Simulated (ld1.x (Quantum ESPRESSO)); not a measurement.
# An RRKJ potential for N, from input to tests

Do these settings give a usable potential? It is generated, then checked for transferability, scattering, ghosts and hardness.

The numbers are computed with ld1.x (Quantum ESPRESSO) 7.5 (PBEsol, scalar-relativistic, spin-unpolarised reference atom).

## (1) Starting point

The settings as typed:

```json
{
  "element": "nitrogen (N, Z = 7)",
  "type": "norm-conserving RRKJ (Kleinman–Bylander form)",
  "frozen core": "[He]",
  "valence charge": "5",
  "reference configuration": "2s2 2p3",
  "partial waves": "2p (bound): rc 1.45 bohr; 3d channel at -0.05 Ry: rc 1.40 bohr; 2s (bound): rc 0.65 bohr",
  "local potential": "the s channel",
  "core correction": "Bessel-smoothed model core inside 0.30 bohr"
}
```

An earlier all-electron run gives the scale for the radii.

All-electron outer shells of the reference configuration (PBEsol, scalar-relativistic, ld1.x):

```json
{"shell": "1s", "level (eV)": "-383.09", "outermost node (bohr)": "–", "outermost maximum (bohr)": "0.15"}
{"shell": "2s", "level (eV)": "-18.46", "outermost node (bohr)": "0.32", "outermost maximum (bohr)": "1.02"}
{"shell": "2p", "level (eV)": "-7.04", "outermost node (bohr)": "–", "outermost maximum (bohr)": "0.98"}
```

## (2) Generating the potential

N.in

```
 &input
   title='N', zed=7., rel=1, dft='PBESOL', iswitch=3,
   config='[He] 2s2 2p3 3d-2',
   nld=3, rlderiv=1.60, eminld=-3.0, emaxld=5.0, deld=0.02
 /
 &inputp
   pseudotype=2, tm=.false., rho0=0.02, lloc=0,
   nlcc=.true., new_core_ps=.true., rcore=0.30,
   file_pseudopw='N.UPF', file_wfcaegen='ae.wfc', file_wfcncgen='nc.wfc', file_beta='beta', file_chi='chi'
 /
3
2P  2  1   3.00   0.00  1.45  1.45  0.0
3D  3  2  -2.00  -0.05  1.40  1.40  0.0
2S  1  0   2.00   0.00  0.65  0.65  0.0
 &test
   configts(1)='2s2 2p3'
 /
```

On the command line:

```bash
$ ld1.x < N.in > N.out
```

What the program wrote to N.out (without the banner and most projector matrices):

```text
     Program LD1 v.7.5
     --------------------------- All-electron run ----------------------------

     N
     scalar relativistic calculation

     atomic number is  7.00
     dft =PBESOL   lsd =0 sic =0 latt =0  beta=0.20 tr2=1.0E-14
     Exchange-correlation= PBESOL
                           (   1   4  10   8   0   0   0)
     mesh =1085 r(mesh) =  99.89202 a.u. xmin = -7.00 dx = 0.01250
     1 Ry =  13.60569312 eV, c = 137.03599908

     n l     nl                  e(Ry)          e(Ha)          e(eV)
     1 0     1S 1( 2.00)       -28.1565       -14.0782      -383.0885
     2 0     2S 1( 2.00)        -1.3565        -0.6782       -18.4557
     2 1     2P 1( 3.00)        -0.5171        -0.2586        -7.0361

     final scf error:  9.3E-15 reached in  32 iterations

     Etot =    -108.483644 Ry,     -54.241822 Ha,   -1475.995173 eV

     Ekin =     108.209120 Ry,      54.104560 Ha,    1472.260086 eV
     Encl =    -255.679607 Ry,    -127.839804 Ha,   -3478.698271 eV
     Eh   =      51.672015 Ry,      25.836008 Ha,     703.033584 eV
     Exc  =     -12.685173 Ry,      -6.342587 Ha,    -172.590572 eV

     normalization and overlap integrals

     s(1S/1S) =  1.000000  <r> =   0.2302  <r2> =    0.0717  r(max) =   0.1483
     s(2S/2S) =  1.000000  <r> =   1.3234  <r2> =    2.1269  r(max) =   1.0167
     s(2P/2P) =  1.000000  <r> =   1.4836  <r2> =    2.9125  r(max) =   0.9793

     ------------------------ End of All-electron run ------------------------

     --------------------- Generating NC pseudopotential ---------------------

      Generating local pot.: lloc=0, matching radius rcloc =   0.6500

      Computing core charge for nlcc:

       r > 0.30 : true rho core
      Core charge pseudized with two Bessel functions
      Integrated core pseudo-charge :   1.68

      Wfc   2P  rcut= 1.461  Estimated cut-off energy=       82.48 Ry
      This function has    0 nodes for 0 < r <    1.461

      Wfc   3D  rcut= 1.390  Estimated cut-off energy=      114.29 Ry
      This function has    0 nodes for 0 < r <    1.390

     ------------------- End of pseudopotential generation -------------------

     [... the all-electron block is printed once more ...]


     Computing logarithmic derivative in   1.60458
     Computing logarithmic derivative in   1.60458
     Computing the partial wave expansion
       no projector for channel:   0
     R is outside the sphere for l=    1 j= 0.00
     R is outside the sphere for l=    2 j= 0.00

     ---------------------- Testing the pseudopotential ----------------------

     N
     scalar relativistic calculation

     atomic number is  7.00   valence charge is  5.00
     dft =PBESOL   lsd =0 sic =0 latt =0  beta=0.20 tr2=1.0E-14
     mesh =1085 r(mesh) =  99.89202 xmin = -7.00 dx = 0.01250

     n l     nl             e AE (Ry)        e PS (Ry)    De AE-PS (Ry)
     1 0     2S   1( 2.00)       -1.35647       -1.35645       -0.00002
     2 1     2P   1( 3.00)       -0.51714       -0.51715        0.00000

     eps = 5.5E-15  iter = 18

     Etot =    -108.483644 Ry,     -54.241822 Ha,   -1475.995173 eV
     Etotps =   -24.746281 Ry,     -12.373141 Ha,    -336.690309 eV

     Ekin =      12.356344 Ry,       6.178172 Ha,     168.116622 eV
     Encl =     -38.335440 Ry,     -19.167720 Ha,    -521.580231 eV
     Ehrt =      16.219861 Ry,       8.109931 Ha,     220.682454 eV
     Ecxc =     -10.110933 Ry,      -5.055466 Ha,    -137.566251 eV
     (Ecc =      -5.511876 Ry,      -2.755938 Ha,     -74.992889 eV)
     Epseu=      -4.876113 Ry,      -2.438057 Ha,     -66.342904 eV

     ---------------------- End of pseudopotential test ----------------------
```

It took 1.1 s on 1 thread of Neoverse-V2, shared host. This counts the later configuration tests of the new file too.

Partial waves on a coarse radial grid (AE all-electron, PS pseudo):

```csv
r (bohr),2p AE,2p PS,2s AE,2s PS
0.072,0.0412,0.0170,-0.3436,0.0853
0.145,0.1323,0.0670,-0.3749,0.1630
0.217,0.2385,0.1437,-0.2575,0.2249
0.290,0.3457,0.2415,-0.0776,0.2744
0.362,0.4425,0.3485,0.1131,0.3217
0.435,0.5279,0.4582,0.2956,0.3854
0.507,0.5987,0.5591,0.4535,0.4759
0.580,0.6572,0.6472,0.5871,0.5885
0.652,0.7022,0.7160,0.6921,0.6921
0.725,0.7360,0.7658,0.7728,0.7728
0.798,0.7592,0.7963,0.8301,0.8301
0.870,0.7730,0.8099,0.8667,0.8667
0.942,0.7792,0.8108,0.8868,0.8868
1.015,0.7789,0.8026,0.8930,0.8930
1.088,0.7732,0.7887,0.8877,0.8877
1.160,0.7633,0.7720,0.8737,0.8737
1.232,0.7500,0.7539,0.8527,0.8527
1.305,0.7337,0.7350,0.8262,0.8262
1.378,0.7153,0.7155,0.7958,0.7958
1.450,0.6956,0.6956,0.7631,0.7631
1.522,0.6747,0.6747,0.7288,0.7288
1.595,0.6528,0.6528,0.6930,0.6930
1.668,0.6303,0.6303,0.6568,0.6568
1.740,0.6079,0.6079,0.6213,0.6213
1.812,0.5854,0.5854,0.5863,0.5863
1.885,0.5628,0.5628,0.5517,0.5517
```

## (3) Configuration tests

N.test.in

```
 &input
   title='N', zed=7., rel=1, dft='PBESOL', iswitch=2,
   config='[He] 2s2 2p3 3d-2'
 /
 &test
   file_pseudo='N.UPF', nconf=8,
   configts(1)='2s2 2p3',
   configts(2)='2s2 2p2',
   configts(3)='2s2 2p1',
   configts(4)='2s2 2p0',
   configts(5)='2s1 2p4',
   configts(6)='2s2 2p3.3',
   configts(7)='2s2 2p2.5',
   configts(8)='2s1 2p3'
 /
```

On the command line:

```bash
$ ld1.x < N.test.in > N.test.out
```

N.test.out, the pseudopotential blocks:

```text
     ---------------------- Testing the pseudopotential ----------------------

     N
     scalar relativistic calculation

     atomic number is  7.00   valence charge is  5.00
     dft =PBESOL   lsd =0 sic =0 latt =0  beta=0.20 tr2=1.0E-14
     mesh =1085 r(mesh) =  99.89202 xmin = -7.00 dx = 0.01250

     n l     nl             e AE (Ry)        e PS (Ry)    De AE-PS (Ry)
     1 0     2S   1( 2.00)       -1.35647       -1.35645       -0.00002
     2 1     2P   1( 3.00)       -0.51714       -0.51715        0.00000

     eps = 2.1E-16  iter = 14

     Etot =    -108.483644 Ry,     -54.241822 Ha,   -1475.995173 eV
     Etotps =   -24.746282 Ry,     -12.373141 Ha,    -336.690316 eV

     Ekin =      12.356344 Ry,       6.178172 Ha,     168.116619 eV
     Encl =     -38.335440 Ry,     -19.167720 Ha,    -521.580235 eV
     Ehrt =      16.219861 Ry,       8.109931 Ha,     220.682457 eV
     Ecxc =     -10.110933 Ry,      -5.055467 Ha,    -137.566252 eV
     (Ecc =      -5.511876 Ry,      -2.755938 Ha,     -74.992889 eV)
     Epseu=      -4.876114 Ry,      -2.438057 Ha,     -66.342905 eV

     ---------------------- End of pseudopotential test ----------------------

     ---------------------- Testing the pseudopotential ----------------------

     N
     scalar relativistic calculation

     atomic number is  7.00   valence charge is  5.00
     dft =PBESOL   lsd =0 sic =0 latt =0  beta=0.20 tr2=1.0E-14
     mesh =1085 r(mesh) =  99.89202 xmin = -7.00 dx = 0.01250

     n l     nl             e AE (Ry)        e PS (Ry)    De AE-PS (Ry)
     1 0     2S   1( 2.00)       -2.37440       -2.37443        0.00004
     2 1     2P   1( 2.00)       -1.51394       -1.51096       -0.00298

     eps = 6.7E-15  iter = 14

     Etot =    -107.489880 Ry,     -53.744940 Ha,   -1462.474315 eV
     Etotps =   -23.753429 Ry,     -11.876714 Ha,    -323.181864 eV
     dEtot_ae =       0.993765 Ry
     dEtot_ps =       0.992853 Ry,   Delta E=       0.000912 Ry

     Ekin =      10.703984 Ry,       5.351992 Ha,     145.635116 eV
     Encl =     -32.569913 Ry,     -16.284956 Ha,    -443.136239 eV
     Ehrt =      11.485207 Ry,       5.742604 Ha,     156.264203 eV
     Ecxc =      -9.344129 Ry,      -4.672065 Ha,    -127.133357 eV
     (Ecc =      -5.511876 Ry,      -2.755938 Ha,     -74.992889 eV)
     Epseu=      -4.028577 Ry,      -2.014289 Ha,     -54.811587 eV

     ---------------------- End of pseudopotential test ----------------------

     ---------------------- Testing the pseudopotential ----------------------

     N
     scalar relativistic calculation

     atomic number is  7.00   valence charge is  5.00
     dft =PBESOL   lsd =0 sic =0 latt =0  beta=0.20 tr2=1.0E-14
     mesh =1085 r(mesh) =  99.89202 xmin = -7.00 dx = 0.01250

     n l     nl             e AE (Ry)        e PS (Ry)    De AE-PS (Ry)
     1 0     2S   1( 2.00)       -3.59861       -3.59304       -0.00558  !
     2 1     2P   1( 1.00)       -2.74620       -2.72828       -0.01792  !

     eps = 3.8E-15  iter =  8

     Etot =    -105.377725 Ry,     -52.688863 Ha,   -1433.736992 eV
     Etotps =   -21.650165 Ry,     -10.825082 Ha,    -294.565499 eV
     dEtot_ae =       3.105919 Ry
     dEtot_ps =       3.096117 Ry,   Delta E=       0.009802 Ry

     Ekin =       7.779652 Ry,       3.889826 Ha,     105.847558 eV
     Encl =     -25.553850 Ry,     -12.776925 Ha,    -347.677838 eV
     Ehrt =       6.957120 Ry,       3.478560 Ha,      94.656438 eV
     Ecxc =      -8.401624 Ry,      -4.200812 Ha,    -114.309921 eV
     (Ecc =      -5.511876 Ry,      -2.755938 Ha,     -74.992889 eV)
     Epseu=      -2.431463 Ry,      -1.215731 Ha,     -33.081736 eV

     ---------------------- End of pseudopotential test ----------------------

     ---------------------- Testing the pseudopotential ----------------------

     N
     scalar relativistic calculation

     atomic number is  7.00   valence charge is  5.00
     dft =PBESOL   lsd =0 sic =0 latt =0  beta=0.20 tr2=1.0E-14
     mesh =1085 r(mesh) =  99.89202 xmin = -7.00 dx = 0.01250

     n l     nl             e AE (Ry)        e PS (Ry)    De AE-PS (Ry)
     1 0     2S   1( 2.00)       -4.98722       -4.96160       -0.02562  !
     2 1     2P   1( 0.00)       -4.17580       -4.11692       -0.05888  !

     eps = 6.2E-15  iter =  9

     Etot =    -101.931767 Ry,     -50.965884 Ha,   -1386.852346 eV
     Etotps =   -18.239630 Ry,      -9.119815 Ha,    -248.162809 eV
     dEtot_ae =       6.551877 Ry
     dEtot_ps =       6.506652 Ry,   Delta E=       0.045225 Ry

     Ekin =       3.557900 Ry,       1.778950 Ha,      48.407697 eV
     Encl =     -17.669765 Ry,      -8.834883 Ha,    -240.409405 eV
     Ehrt =       3.242979 Ry,       1.621490 Ha,      44.122984 eV
     Ecxc =      -7.370744 Ry,      -3.685372 Ha,    -100.284085 eV
     (Ecc =      -5.511876 Ry,      -2.755938 Ha,     -74.992889 eV)

     ---------------------- End of pseudopotential test ----------------------

     ---------------------- Testing the pseudopotential ----------------------

     N
     scalar relativistic calculation

     atomic number is  7.00   valence charge is  5.00
     dft =PBESOL   lsd =0 sic =0 latt =0  beta=0.20 tr2=1.0E-14
     mesh =1085 r(mesh) =  99.89202 xmin = -7.00 dx = 0.01250

     n l     nl             e AE (Ry)        e PS (Ry)    De AE-PS (Ry)
     1 0     2S   1( 1.00)       -1.38978       -1.38977       -0.00001
     2 1     2P   1( 4.00)       -0.54835       -0.54940        0.00105

     eps = 2.6E-15  iter = 14

     Etot =    -107.643238 Ry,     -53.821619 Ha,   -1464.560865 eV
     Etotps =   -23.906412 Ry,     -11.953206 Ha,    -325.263311 eV
     dEtot_ae =       0.840406 Ry
     dEtot_ps =       0.839869 Ry,   Delta E=       0.000537 Ry

     Ekin =      14.562443 Ry,       7.281222 Ha,     198.132134 eV
     Encl =     -37.860485 Ry,     -18.930243 Ha,    -515.118141 eV
     Ehrt =      16.043831 Ry,       8.021915 Ha,     218.287437 eV
     Ecxc =     -10.050912 Ry,      -5.025456 Ha,    -136.749631 eV
     (Ecc =      -5.511876 Ry,      -2.755938 Ha,     -74.992889 eV)
     Epseu=      -6.601289 Ry,      -3.300644 Ha,     -89.815110 eV

     ---------------------- End of pseudopotential test ----------------------

     ---------------------- Testing the pseudopotential ----------------------

     N
     scalar relativistic calculation

     atomic number is  7.00   valence charge is  5.00
     dft =PBESOL   lsd =0 sic =0 latt =0  beta=0.20 tr2=1.0E-14
     mesh =1085 r(mesh) =  99.89202 xmin = -7.00 dx = 0.01250

     n l     nl             e AE (Ry)        e PS (Ry)    De AE-PS (Ry)
     1 0     2S   1( 2.00)       -1.10263       -1.10235       -0.00028
     2 1     2P   1( 3.30)       -0.27380       -0.27383        0.00003

     eps = 8.2E-15  iter = 13

     Etot =    -108.601532 Ry,     -54.300766 Ha,   -1477.599118 eV
     Etotps =   -24.864184 Ry,     -12.432092 Ha,    -338.294462 eV
     dEtot_ae =      -0.117888 Ry
     dEtot_ps =      -0.117903 Ry,   Delta E=       0.000015 Ry

     Ekin =      12.613820 Ry,       6.306910 Ha,     171.619766 eV
     Encl =     -39.735635 Ry,     -19.867818 Ha,    -540.630860 eV
     Ehrt =      17.549817 Ry,       8.774908 Ha,     238.777420 eV
     Ecxc =     -10.290690 Ry,      -5.145345 Ha,    -140.011969 eV
     (Ecc =      -5.511876 Ry,      -2.755938 Ha,     -74.992889 eV)
     Epseu=      -5.001496 Ry,      -2.500748 Ha,     -68.048820 eV

     ---------------------- End of pseudopotential test ----------------------

     ---------------------- Testing the pseudopotential ----------------------

     N
     scalar relativistic calculation

     atomic number is  7.00   valence charge is  5.00
     dft =PBESOL   lsd =0 sic =0 latt =0  beta=0.20 tr2=1.0E-14
     mesh =1085 r(mesh) =  99.89202 xmin = -7.00 dx = 0.01250

     n l     nl             e AE (Ry)        e PS (Ry)    De AE-PS (Ry)
     1 0     2S   1( 2.00)       -1.83603       -1.83634        0.00031
     2 1     2P   1( 2.50)       -0.98296       -0.98229       -0.00067

     eps = 4.4E-15  iter = 12

     Etot =    -108.111540 Ry,     -54.055770 Ha,   -1470.932442 eV
     Etotps =   -24.374286 Ry,     -12.187143 Ha,    -331.629050 eV
     dEtot_ae =       0.372104 Ry
     dEtot_ps =       0.371996 Ry,   Delta E=       0.000108 Ry

     Ekin =      11.685283 Ry,       5.842641 Ha,     158.986370 eV
     Encl =     -35.639181 Ry,     -17.819590 Ha,    -484.895756 eV
     Ehrt =      13.873941 Ry,       6.936970 Ha,     188.764581 eV
     Ecxc =      -9.755374 Ry,      -4.877687 Ha,    -132.728629 eV
     (Ecc =      -5.511876 Ry,      -2.755938 Ha,     -74.992889 eV)
     Epseu=      -4.538954 Ry,      -2.269477 Ha,     -61.755616 eV

     ---------------------- End of pseudopotential test ----------------------

     ---------------------- Testing the pseudopotential ----------------------

     N
     scalar relativistic calculation

     atomic number is  7.00   valence charge is  5.00
     dft =PBESOL   lsd =0 sic =0 latt =0  beta=0.20 tr2=1.0E-14
     mesh =1085 r(mesh) =  99.89202 xmin = -7.00 dx = 0.01250

     n l     nl             e AE (Ry)        e PS (Ry)    De AE-PS (Ry)
     1 0     2S   1( 1.00)       -2.38344       -2.38642        0.00298
     2 1     2P   1( 3.00)       -1.52190       -1.52371        0.00181

     eps = 9.8E-15  iter =  9

     Etot =    -106.628866 Ry,     -53.314433 Ha,   -1450.759623 eV
     Etotps =   -22.890329 Ry,     -11.445164 Ha,    -311.438785 eV
     dEtot_ae =       1.854779 Ry
     dEtot_ps =       1.855953 Ry,   Delta E=      -0.001175 Ry

     Ekin =      13.245910 Ry,       6.622955 Ha,     180.219789 eV
     Encl =     -32.212373 Ry,     -16.106186 Ha,    -438.271656 eV
     Ehrt =      11.429331 Ry,       5.714665 Ha,     155.503970 eV
     Ecxc =      -9.308801 Ry,      -4.654401 Ha,    -126.652691 eV
     (Ecc =      -5.511876 Ry,      -2.755938 Ha,     -74.992889 eV)
     Epseu=      -6.044396 Ry,      -3.022198 Ha,     -82.238198 eV

     ---------------------- End of pseudopotential test ----------------------
```

Energies count from the reference configuration 2s2 2p3; the error is all-electron less pseudo. The frozen-core shift comes from a second all-electron run, not shown, with the core orbitals held at their reference shape; it is that run's ΔE less the relaxed one.

```csv
valence configuration,charge,ΔE all-electron (eV),error AE − PS (meV),frozen-core shift (meV)
2s2 2p2,+1,13.521,+12,+0.2
2s2 2p1,+2,42.258,+133,+2.3
2s2 2p0,+3,89.143,+615,+13
2s1 2p4,0,11.434,+7.3,+0.4
2s2 2p3.3,-0.3,-1.604,+0.2,0.0
2s2 2p2.5,+0.5,5.063,+1.5,0.0
2s1 2p3,+1,25.236,-16,+0.6
```

## (4) Logarithmic derivatives

Taken from the files of the generation run. The phase is arctan(r·u′/u) with u = r·R, unwrapped, with energies in Ry. A pole is an energy at which the radial function vanishes at the test radius. The pseudo phase is shifted by a multiple of π to meet the all-electron one at the reference energy. Levels narrower than the energy grid can be missing from the poles. The last column is the largest difference on the grid between −1 and +1 Ry.

```tsv
channel	radius (bohr)	reference (Ry)	poles AE	poles PS	window around the reference with phases within 0.05 rad (Ry)	largest difference near zero (rad)
s	1.60	-1.36	0.62	0.61	the whole range	0.002
p	1.60	-0.52	1.16	1.19	below 4.4	0.003
d	1.60	-0.05	none	none	the whole range	0.000
```

Phases (rad) along the scan:

```csv
E (Ry),p AE,p PS,d AE,d PS
-3.00,1.133,1.134,1.280,1.280
-2.52,1.064,1.065,1.265,1.265
-2.04,0.954,0.956,1.248,1.248
-1.56,0.751,0.753,1.227,1.227
-1.08,0.304,0.306,1.202,1.203
-0.60,-0.509,-0.509,1.173,1.173
-0.12,-1.099,-1.098,1.136,1.136
0.36,-1.367,-1.365,1.089,1.089
0.84,-1.507,-1.504,1.026,1.026
1.32,-1.597,-1.592,0.941,0.941
1.80,-1.663,-1.656,0.818,0.818
2.28,-1.719,-1.710,0.633,0.634
2.76,-1.772,-1.759,0.348,0.350
3.24,-1.827,-1.808,-0.054,-0.049
3.72,-1.888,-1.861,-0.487,-0.481
4.20,-1.964,-1.923,-0.826,-0.819
4.68,-2.064,-2.000,-1.050,-1.044
```

## (5) Plane-wave convergence, by spherical Bessel functions

This step uses the generator's waves and projectors in a separate script. Basis: spherical Bessel functions vanishing at 20 bohr, q² up to the cutoff; potential fixed at the reference.

All-electron valence levels (Ry): 2p -0.5171, 2s -1.3565. The lowest levels of each channel (Ry) by cutoff; the last column sums, over occupied levels, occupation times the distance from the level at 400 Ry. A positive value at high cutoff is not a bound level.

```csv
cutoff (Ry),p #1,d #1,s #1,f #1,Σ f·Δε (mRy)
8,-0.1187,0.0771,-1.1856,0.1195,1536.4
18,-0.3226,0.0771,-1.2230,0.1195,850.0
35,-0.4940,0.0771,-1.2865,0.1195,208.7
55,-0.5166,0.0771,-1.2960,0.1195,121.9
90,-0.5172,0.0771,-1.3119,0.1195,88.4
140,-0.5172,0.0771,-1.3461,0.1195,20.1
180,-0.5172,0.0771,-1.3528,0.1195,6.6
230,-0.5172,0.0771,-1.3532,0.1195,5.7
400,-0.5172,0.0771,-1.3561,0.1195,0.0
```

The sum stays within 10 mRy from 180 Ry and within 1 mRy only somewhere over 300 Ry. The sum leaves out empty levels, which can need more. Ghost test: no level below the all-electron spectrum of its channel (p, d, s, f tested).

## (6) Summary of results

| quantity | value |
| --- | --- |
| cutoffs for 10 and 1 mRy, occupied levels | 180 Ry and over 300 Ry |
| bound ghosts | none found |
| largest test error (AE − PS) | +615 meV, for 2s2 2p0 |
| largest phase difference near zero energy, channels read | 0.003 rad |

What this shows: By total energies transferability is poor: the largest error is 615 meV on 89.1 eV, for 2s2 2p0. That test lies far up in energy; among those under 40 eV, nearer to bonding, the largest error is 16 meV. Freezing the core alone would shift it much less, so the error comes from the pseudisation. The potential is very hard: the looser tolerance needs 180 Ry. The tighter tolerance needs over 300 Ry, and converged work needs a cutoff nearer that. The slowest occupied level is 2s: taken alone it needs over 300 Ry to come within 1 mRy, against 55 Ry for 2p. No bound ghost shows below the valence levels. Near zero energy the phases of the channels with partial waves agree within 0.003 rad. These are tests on the free atom; a crystal test is still owed.
